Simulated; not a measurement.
# C6H5O2 (ohout): levels of theory

The task, for C6H5O2 (ohout): compare levels of theory; the runs are relaxing the atoms and single point.

Method: DFT PBE0, Gaussian basis def2-TZVPD, and further levels as typed in the inputs.

**1. The structure to begin with**

Bond lengths: O1–C2 1.364 Å, C2–C3 1.393 Å, C3–C4 1.397 Å, C4–C5 1.397 Å, C5–C6 1.393 Å, C6–O7 1.364 Å, C2–C8 1.390 Å, C6–C8 1.390 Å, C3–H9 1.085 Å, C4–H10 1.087 Å, C5–H11 1.085 Å, O7–H12 0.971 Å, C8–H13 1.085 Å. Angles (14 of 19 angles, heavy atoms first): O1–C2–C3 121.3°, O1–C2–C8 117.9°, C3–C2–C8 120.9°, C2–C3–C4 119.4°, C3–C4–C5 120.2°, C4–C5–C6 119.4°, C5–C6–O7 121.3°, C5–C6–C8 120.9°, O7–C6–C8 117.9°, C2–C8–C6 119.2°, C2–C3–H9 121.2°, C4–C3–H9 119.3°, C3–C4–H10 119.9°, C5–C4–H10 119.9°.

As a file:

```xyz
13

O    -2.2473   -1.4474   -0.2228
C    -1.1493   -0.6461   -0.1084
C    -1.2701    0.7396   -0.0347
C    -0.1202    1.5239    0.0819
C     1.1391    0.9211    0.1239
C     1.2371   -0.4664    0.0486
O     2.4477   -1.0938    0.0862
C     0.0991   -1.2562   -0.0675
H    -2.2418    1.2221   -0.0660
H    -0.2055    2.6060    0.1401
H     2.0237    1.5434    0.2147
H     3.1437   -0.4220    0.1683
H     0.1843   -2.3365   -0.1256
```

**2. Relaxing the atoms: C6H5O2 (ohout), charge -1**

The input, input.yaml:

```yaml
crystal:
  periodic: [false, false, false]
  atoms:
    - { symbol: O, position_ang: [-2.24733, -1.44743, -0.22279] }
    - { symbol: C, position_ang: [-1.14933, -0.64614, -0.10843] }
    - { symbol: C, position_ang: [-1.27008, 0.73961, -0.03465] }
    - { symbol: C, position_ang: [-0.12018, 1.52388, 0.08191] }
    - { symbol: C, position_ang: [1.13911, 0.92109, 0.12391] }
    - { symbol: C, position_ang: [1.23706, -0.46638, 0.04863] }
    - { symbol: O, position_ang: [2.44774, -1.09376, 0.08621] }
    - { symbol: C, position_ang: [0.09907, -1.25616, -0.06752] }
    - { symbol: H, position_ang: [-2.24178, 1.22214, -0.06604] }
    - { symbol: H, position_ang: [-0.20552, 2.60602, 0.14007] }
    - { symbol: H, position_ang: [2.02367, 1.54344, 0.21469] }
    - { symbol: H, position_ang: [3.14373, -0.42198, 0.1683] }
    - { symbol: H, position_ang: [0.18427, -2.33653, -0.12559] }
total_charge: -1
basis:
  gaussian: { orbitals: def2-TZVPD }
hamiltonian:
  xc: pbe0
relax:
  f_tol: 0.004
  max_steps: 80
output:
  orbitals: {}
```

Run with:

```bash
$ dft run input.yaml --threads 8 --pin off --max-ram 24576MiB --backend cpu --events-out ev --progress --plain --runs-dir out
```

Log, shortened:

```text
Warning: RAYON_NUM_THREADS=8 ignored (pool sized by the plan → 8); use --threads N
[...]
Functional definition: PBE0
[...]
1667 factors; their error is unknown
[...]
mean field -10390.20562052 eV, -381.8330138199 hartree, gradient 1.4e-5 eV, S^2 0.000000; 0 other end points of the search recorded, 0 dependent functions left out
[...]
reference -10390.20566611 eV, -381.8330154951 hartree; 29, 29 occupied and 318, 318 virtual orbitals, 1667 factors
relax step   1: F+E_penalty+E_count = -10390.20562052 eV  Δ(F+E_penalty+E_count) = +0.000e0 eV  max|allowed force component| = 4.809e0 eV/Å  Δτ_max = 0.0000 Å  (41 SCF iters, accepted)
[...]
relax step   3: F+E_penalty+E_count = -10390.56099532 eV  Δ(F+E_penalty+E_count) = -1.014e-1 eV  max|allowed force component| = 9.060e-1 eV/Å  Δτ_max = 0.0530 Å  (38 SCF iters, accepted)
[...]
relax step   5: F+E_penalty+E_count = -10390.57098605 eV  Δ(F+E_penalty+E_count) = -1.143e-3 eV  max|allowed force component| = 4.132e-2 eV/Å  Δτ_max = 0.0067 Å  (39 SCF iters, accepted)
[...]
relax step   7: F+E_penalty+E_count = -10390.57106225 eV  Δ(F+E_penalty+E_count) = -6.152e-6 eV  max|allowed force component| = 4.925e-3 eV/Å  Δτ_max = 0.0006 Å  (38 SCF iters, accepted)
[...]
relax step   8: F+E_penalty+E_count = -10390.57106244 eV  Δ(F+E_penalty+E_count) = -1.920e-7 eV  max|allowed force component| = 5.803e-3 eV/Å  Δτ_max = 0.0004 Å  (39 SCF iters, accepted)
[...]
1667 factors; their error is unknown
[...]
mean field -10390.57106350 eV, -381.8464436016 hartree, gradient 2.7e-5 eV, S^2 0.000000; 1 other end points of the search recorded, 0 dependent functions left out
[...]
reference -10390.57110975 eV, -381.8464453013 hartree; 29, 29 occupied and 318, 318 virtual orbitals, 1667 factors
Total energy: -10390.57110975 eV, -381.8464453013 hartree
Atom 0 at    -2.253424    -1.403945    -0.220621 Å, force    -0.000008    -0.000002    -0.000085 eV/Å
Atom 1 at    -1.218580    -0.694175    -0.115507 Å, force    -0.000055    -0.000200     0.000226 eV/Å
Atom 2 at    -1.260938     0.745466    -0.033743 Å, force     0.000154     0.000240    -0.000063 eV/Å
Atom 3 at    -0.119221     1.505410     0.080883 Å, force    -0.000280    -0.000088    -0.000007 eV/Å
Atom 4 at     1.154343     0.929818     0.125355 Å, force    -0.000156    -0.000022    -0.000014 eV/Å
Atom 5 at     1.228207    -0.462141     0.048335 Å, force     0.000173    -0.000172    -0.000028 eV/Å
Atom 6 at     2.461183    -1.092160     0.087128 Å, force    -0.000212     0.000352     0.000019 eV/Å
Atom 7 at     0.106722    -1.251015    -0.066747 Å, force     0.000044     0.000104    -0.000053 eV/Å
Atom 8 at    -2.239954     1.214901    -0.066343 Å, force     0.000057    -0.000047    -0.000006 eV/Å
Atom 9 at    -0.204966     2.589304     0.139127 Å, force     0.000122    -0.000024     0.000014 eV/Å
Atom 10 at     2.052479     1.535923     0.216015 Å, force     0.000094     0.000038     0.000003 eV/Å
Atom 11 at     3.121664    -0.399866     0.168243 Å, force     0.000056    -0.000196    -0.000004 eV/Å
Atom 12 at     0.212916    -2.329721    -0.123425 Å, force     0.000011     0.000018    -0.000002 eV/Å
Dipole moment:     1.137020     0.658916     0.108420 e Å
```

It took 31 s on 8 threads of Intel Xeon 6975P-C (Granite Rapids), shared host; peak memory 1.5 GiB.

The steps of the relaxation:

```
step  E - E(step 1) (eV)  largest force component (eV/Å)
   1              0.0000                          4.8091
   2             -0.2539                          2.8788
   3             -0.3554                          0.9060
   4             -0.3642                          0.2134
   5             -0.3654                          0.0413
   6             -0.3654                          0.0088
   7             -0.3654                          0.0049
   8             -0.3654                          0.0058
   9             -0.3654                          0.0004
```

Step 1 is the start.

Before: Bond lengths: O1–C2 1.364 Å, C2–C3 1.393 Å, C3–C4 1.397 Å, C4–C5 1.397 Å, C5–C6 1.393 Å, C6–O7 1.364 Å, C2–C8 1.390 Å, C6–C8 1.390 Å, C3–H9 1.085 Å, C4–H10 1.087 Å, C5–H11 1.085 Å, O7–H12 0.971 Å, C8–H13 1.085 Å. Angles (14 of 19 angles, heavy atoms first): O1–C2–C3 121.3°, O1–C2–C8 117.9°, C3–C2–C8 120.9°, C2–C3–C4 119.4°, C3–C4–C5 120.2°, C4–C5–C6 119.4°, C5–C6–O7 121.3°, C5–C6–C8 120.9°, O7–C6–C8 117.9°, C2–C8–C6 119.2°, C2–C3–H9 121.2°, C4–C3–H9 119.3°, C3–C4–H10 119.9°, C5–C4–H10 119.9°.

After: Bond lengths: O1–C2 1.259 Å, C2–C3 1.443 Å, C3–C4 1.376 Å, C4–C5 1.398 Å, C5–C6 1.396 Å, C6–O7 1.385 Å, C2–C8 1.438 Å, C6–C8 1.376 Å, C3–H9 1.086 Å, C4–H10 1.089 Å, C5–H11 1.087 Å, O7–H12 0.960 Å, C8–H13 1.085 Å. Angles (14 of 19 angles, heavy atoms first): O1–C2–C3 122.9°, O1–C2–C8 122.8°, C3–C2–C8 114.3°, C2–C3–C4 122.1°, C3–C4–C5 122.1°, C4–C5–C6 117.2°, C5–C6–O7 119.9°, C5–C6–C8 122.2°, O7–C6–C8 117.8°, C2–C8–C6 122.1°, C2–C3–H9 117.1°, C4–C3–H9 120.8°, C3–C4–H10 119.3°, C5–C4–H10 118.7°.

**3. Single point: MP2 on Hartree-Fock, Gaussian basis aug-cc-pVDZ**

It takes the final geometry of step 2.

The input, input.yaml:

```yaml
crystal:
  periodic: [false, false, false]
  atoms:
    - { symbol: O, position_ang: [-2.25342444, -1.40394534, -0.22062068] }
    - { symbol: C, position_ang: [-1.21858004, -0.69417497, -0.11550722] }
    - { symbol: C, position_ang: [-1.2609383, 0.74546631, -0.0337433] }
    - { symbol: C, position_ang: [-0.1192212, 1.50540951, 0.08088262] }
    - { symbol: C, position_ang: [1.15434339, 0.92981849, 0.1253549] }
    - { symbol: C, position_ang: [1.22820656, -0.46214071, 0.04833528] }
    - { symbol: O, position_ang: [2.46118296, -1.0921595, 0.08712835] }
    - { symbol: C, position_ang: [0.10672222, -1.25101524, -0.06674732] }
    - { symbol: H, position_ang: [-2.23995413, 1.21490136, -0.06634335] }
    - { symbol: H, position_ang: [-0.20496572, 2.58930431, 0.13912714] }
    - { symbol: H, position_ang: [2.05247893, 1.53592271, 0.21601502] }
    - { symbol: H, position_ang: [3.1216638, -0.39986567, 0.16824343] }
    - { symbol: H, position_ang: [0.21291596, -2.32972126, -0.12342487] }
total_charge: -1
basis:
  gaussian: { orbitals: aug-cc-pVDZ }
correlation:
  method: mp2
```

Run with:

```bash
$ dft run input.yaml --threads 8 --pin off --max-ram 24576MiB --backend cpu --events-out ev --progress --plain --runs-dir out
```

Log:

```text
Warning: RAYON_NUM_THREADS=8 ignored (pool sized by the plan → 8); use --threads N
Engine: dft, x86_64-unknown-linux-gnu
Functional definition: HF
  exchange = exact_x
  correlation = 0
2292 factors; integrals over basis functions are off by at most 7.1e-4 eV
mean field evaluation 1: about -10332.4231 eV, gradient 4.3e1 eV
mean field evaluation 2: about -10332.4602 eV, gradient 4.3e1 eV
mean field evaluation 4: about -10337.5094 eV, gradient 6.7e0 eV
mean field evaluation 8: about -10337.6363 eV, gradient 4.5e-1 eV
mean field evaluation 16: about -10337.6387 eV, gradient 2.8e-6 eV
mean field -10337.63866397 eV, -379.9012137977 hartree, gradient 2.8e-6 eV, S^2 0.000000; 0 other end points of the search recorded, 0 dependent functions left out
8 core orbitals not correlated: weight in the atoms' cores, before any rotation towards them, 1.000 or more for the frozen orbitals, at most 0.000 for the correlated occupied ones
reference -10337.63866397 eV, -379.9012137977 hartree; 21, 21 occupied and 200, 200 virtual orbitals, 2292 factors
second order -33.11525232 eV of doubles, -0.00000000 eV of singles
Total energy: -10370.75391629 eV, -381.1181768741 hartree
```

Wall time 2.2 s (8 threads of Intel Xeon 6975P-C (Granite Rapids), shared host); peak memory 0.89 GiB.

**4. Single point: MP2 on Hartree-Fock, Gaussian basis aug-cc-pVTZ**

It takes the final geometry of step 2.

input.yaml: that of step 3 with these lines changed.

```diff
@@ -18,3 +18,3 @@
 basis:
-  gaussian: { orbitals: aug-cc-pVDZ }
+  gaussian: { orbitals: aug-cc-pVTZ }
 correlation:
```

Run with:

```bash
$ dft run input.yaml --threads 8 --pin off --max-ram 24576MiB --backend cpu --events-out ev --progress --plain --runs-dir out
```

Log:

```text
Warning: RAYON_NUM_THREADS=8 ignored (pool sized by the plan → 8); use --threads N
[... 4 set-up lines as earlier in the session ...]
2835 factors; integrals over basis functions are off by at most 1.2e-3 eV
mean field evaluation 1: about -10334.4262 eV, gradient 4.5e1 eV
mean field evaluation 2: about -10334.6753 eV, gradient 4.5e1 eV
mean field evaluation 4: about -10339.8354 eV, gradient 6.9e0 eV
mean field evaluation 8: about -10339.9677 eV, gradient 5.0e-1 eV
mean field evaluation 16: about -10339.9702 eV, gradient 1.9e-6 eV
mean field -10339.97018153 eV, -379.9868954875 hartree, gradient 1.8e-6 eV, S^2 0.000000; 0 other end points of the search recorded, 0 dependent functions left out
8 core orbitals not correlated: weight in the atoms' cores, before any rotation towards them, 1.000 or more for the frozen orbitals, at most 0.000 for the correlated occupied ones
reference -10339.97018153 eV, -379.9868954875 hartree; 21, 21 occupied and 454, 454 virtual orbitals, 2835 factors
second order -39.68662334 eV of doubles, -0.00000000 eV of singles
Total energy: -10379.65680487 eV, -381.4453519947 hartree
```

Wall time 11 s (8 threads of Intel Xeon 6975P-C (Granite Rapids), shared host); peak memory 3.6 GiB.

**5. Single point: CCSD(T) on Hartree-Fock, Gaussian basis aug-cc-pVDZ**

It takes the final geometry of step 2.

input.yaml: that of step 4 with these lines changed.

```diff
@@ -18,4 +18,6 @@
 basis:
-  gaussian: { orbitals: aug-cc-pVTZ }
+  gaussian: { orbitals: aug-cc-pVDZ }
 correlation:
-  method: mp2
+  method: ccsd_t
+output:
+  orbitals: {}
```

Run with:

```bash
$ dft run input.yaml --threads 8 --pin off --max-ram 24576MiB --backend cpu --events-out ev --progress --plain --runs-dir out
```

Log, shortened:

```text
Warning: RAYON_NUM_THREADS=8 ignored (pool sized by the plan → 8); use --threads N
[...]
[... 1 set-up line as earlier in the session ...]
[...]
2292 factors; integrals over basis functions are off by at most 7.1e-4 eV
[...]
mean field -10337.63866397 eV, -379.9012137977 hartree, gradient 2.8e-6 eV, S^2 0.000000; 0 other end points of the search recorded, 0 dependent functions left out
8 core orbitals not correlated: weight in the atoms' cores, before any rotation towards them, 1.000 or more for the frozen orbitals, at most 0.000 for the correlated occupied ones
reference -10337.63866397 eV, -379.9012137977 hartree; 21, 21 occupied and 200, 200 virtual orbitals, 2292 factors
second order -33.11525232 eV of doubles, -0.00000000 eV of singles
cycle   1  -32.68799390 eV  change    4.3e-1 eV  update   1.6e-1
[...]
cycle  13  -33.82082419 eV  change    6.3e-6 eV  update   1.0e-5
[...]
perturbative correction -1.54191619 eV, -0.0566643748 hartree
Total energy: -10373.00140435 eV, -381.2007705369 hartree
```

It took 31 s on 8 threads of Intel Xeon 6975P-C (Granite Rapids), shared host; peak memory 5.8 GiB.

**6. Summary of results**

```
step                                                level  energy (eV)  charge  2S+1 typed  ⟨S²⟩  dipole (D)   time
   2                      PBE0, Gaussian basis def2-TZVPD   -10390.571      -1           1  0.00         n/a   31 s
   3      MP2 on Hartree-Fock, Gaussian basis aug-cc-pVDZ   -10370.754      -1           1  0.00         n/a  2.2 s
   4      MP2 on Hartree-Fock, Gaussian basis aug-cc-pVTZ   -10379.657      -1           1  0.00         n/a   11 s
   5  CCSD(T) on Hartree-Fock, Gaussian basis aug-cc-pVDZ   -10373.001      -1           1  0.00         n/a   31 s
```

Totals of different systems or levels have different zeros; only balanced differences at one level mean anything.

What this shows: The rows set the runs side by side; convergence of the settings was not tested in this session.
